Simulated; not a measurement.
# KZn5Ir: one candidate structure

Aim: relax KZn5Ir from this start, ZnPd5Se type (P4/mmm, No. 123), and see where it ends.

Program: an electronic-structure code. Level of theory: DFT PBE, scalar-relativistic, plane waves, PAW. These are calculated values, not measurements.

**1. The starting structure**

Symmetry: P4/mmm, No. 123, tetragonal system. The conventional cell has a = 4.064 Å, b = 4.064 Å, c = 7.138 Å, α = 90.00°, β = 90.00°, γ = 90.00°. K (site symmetry 4/mmm) is surrounded by 12 Zn at 2.82 to 2.87 Å. Zn (site symmetry 2mm) is surrounded by 2 Ir at 2.60 Å and 2 K at 2.82 Å and 6 Zn at 2.82 to 2.87 Å. Around Zn (site symmetry 4/mmm) lie 8 Zn at 2.82 Å and 4 K at 2.87 Å. Ir (site symmetry 4/mmm) has 8 Zn at 2.60 Å in its first shell of neighbours.

Coordinates:

```
CELL_PARAMETERS angstrom
4.06435 0.00000 0.00000
0.00000 4.06435 0.00000
0.00000 0.00000 7.13843
ATOMIC_POSITIONS crystal
K 0.50000 0.50000 0.00000
Zn 0.50000 0.00000 0.72620
Zn 0.00000 0.50000 0.72620
Zn 0.50000 0.00000 0.27380
Zn 0.00000 0.50000 0.27380
Zn 0.00000 0.00000 0.00000
Ir 0.00000 0.00000 0.50000
```

**2. Quick check of gap, pressure and forces**

File input.yaml:

```yaml
crystal:
  lattice:
    - [4.0643536406, 0.0, 0.0]
    - [0.0, 4.0643536406, 0.0]
    - [0.0, 0.0, 7.1384341254]
  atoms:
    - { symbol: K, position: [0.5, 0.5, 0.0] }
    - { symbol: Zn, position: [0.5, 0.0, 0.7262] }
    - { symbol: Zn, position: [0.0, 0.5, 0.7262] }
    - { symbol: Zn, position: [0.5, 0.0, 0.2738] }
    - { symbol: Zn, position: [0.0, 0.5, 0.2738] }
    - { symbol: Zn, position: [0.0, 0.0, 0.0] }
    - { symbol: Ir, position: [0.0, 0.0, 0.5] }
basis:
  ecutwfc: 420
kpoints:
  mp_grid: { grid: [4, 4, 4] }
hamiltonian:
  xc: pbe
scf:
  occupations: { method: gaussian, width: 0.1 }
  lower_state_search: "off"
output:
  forces: true
  stress: true
  eigenvalues: true
```

The run is started by

```
dft run input.yaml --threads 1 --pin off --max-ram 2560MiB --backend cpu --events-out ev --progress --plain --runs-dir out
```

The log of the run (excerpt; [...] marks lines left out):

```text
Warning: RAYON_NUM_THREADS=1 ignored (pool sized by the plan → 1); use --threads N
[...]
Pseudopotentials: kind: paw
Pseudopotential: K, paw, valence charge 9, recommended cutoff 420 eV (normal), K.paw
Pseudopotential: Zn, paw, valence charge 12, recommended cutoff 420 eV (normal), Zn.paw
Pseudopotential: Ir, paw, valence charge 17, recommended cutoff 420 eV (normal), Ir.paw
Functional definition: PBE
[...]
Crystal: 7 atoms, lattice volume = 117.920 Å³
Basis set: ecut = 420 eV, 2311 PW (Γ), exchange–correlation on 60×60×96 points (8 copies of the dense FFT grid, shifted against one another)
Bands: 52, of which v1, the nominal top of the filled ones, is band 43 counted from 1 (42 counted from 0)
Symmetry: 16 space group operations
[...]
Free energy (F): -30065.136551 eV
[...]
E sigma→0 (E₀):  -30065.133200 eV
Entropy (-TS):   -0.006702 eV (-0.957 meV/atom)
Fermi energy:    11.515676 eV
[...]
--- Forces (eV/Å), atoms counted from 1 ---
  atom   1  K     -0.00000000    -0.00000000    -0.00000000
  atom   2  Zn    -0.00000000     0.00000000    -1.50766824
  atom   3  Zn    -0.00000000     0.00000000    -1.50766824
  atom   4  Zn     0.00000000     0.00000000     1.50766824
  atom   5  Zn     0.00000000     0.00000000     1.50766824
  atom   6  Zn    -0.00000000     0.00000000     0.00000000
  atom   7  Ir     0.00000000     0.00000000     0.00000000
[...]
--- Stress (GPa, compression-positive) ---
       12.920530       0.000000       0.000000
        0.000000      12.920530       0.000000
        0.000000       0.000000       4.801376
  P = ⅓ Tr σ = 10.2141 GPa (102.141 kbar)
--- Band table (eV; the first three rows and the last of 18) ---
[...]
```

Run time: 14 s. Hardware: 1 thread of Arm Neoverse N1, shared host; peak memory 0.41 GiB.

Read-out: pressure 10.2 GPa, largest force 1.51 eV/Å, gap on this mesh none (metal). Stress or forces are large, so a loose relaxation on a coarse mesh comes first.

(Part 1 of 3 ends here.)
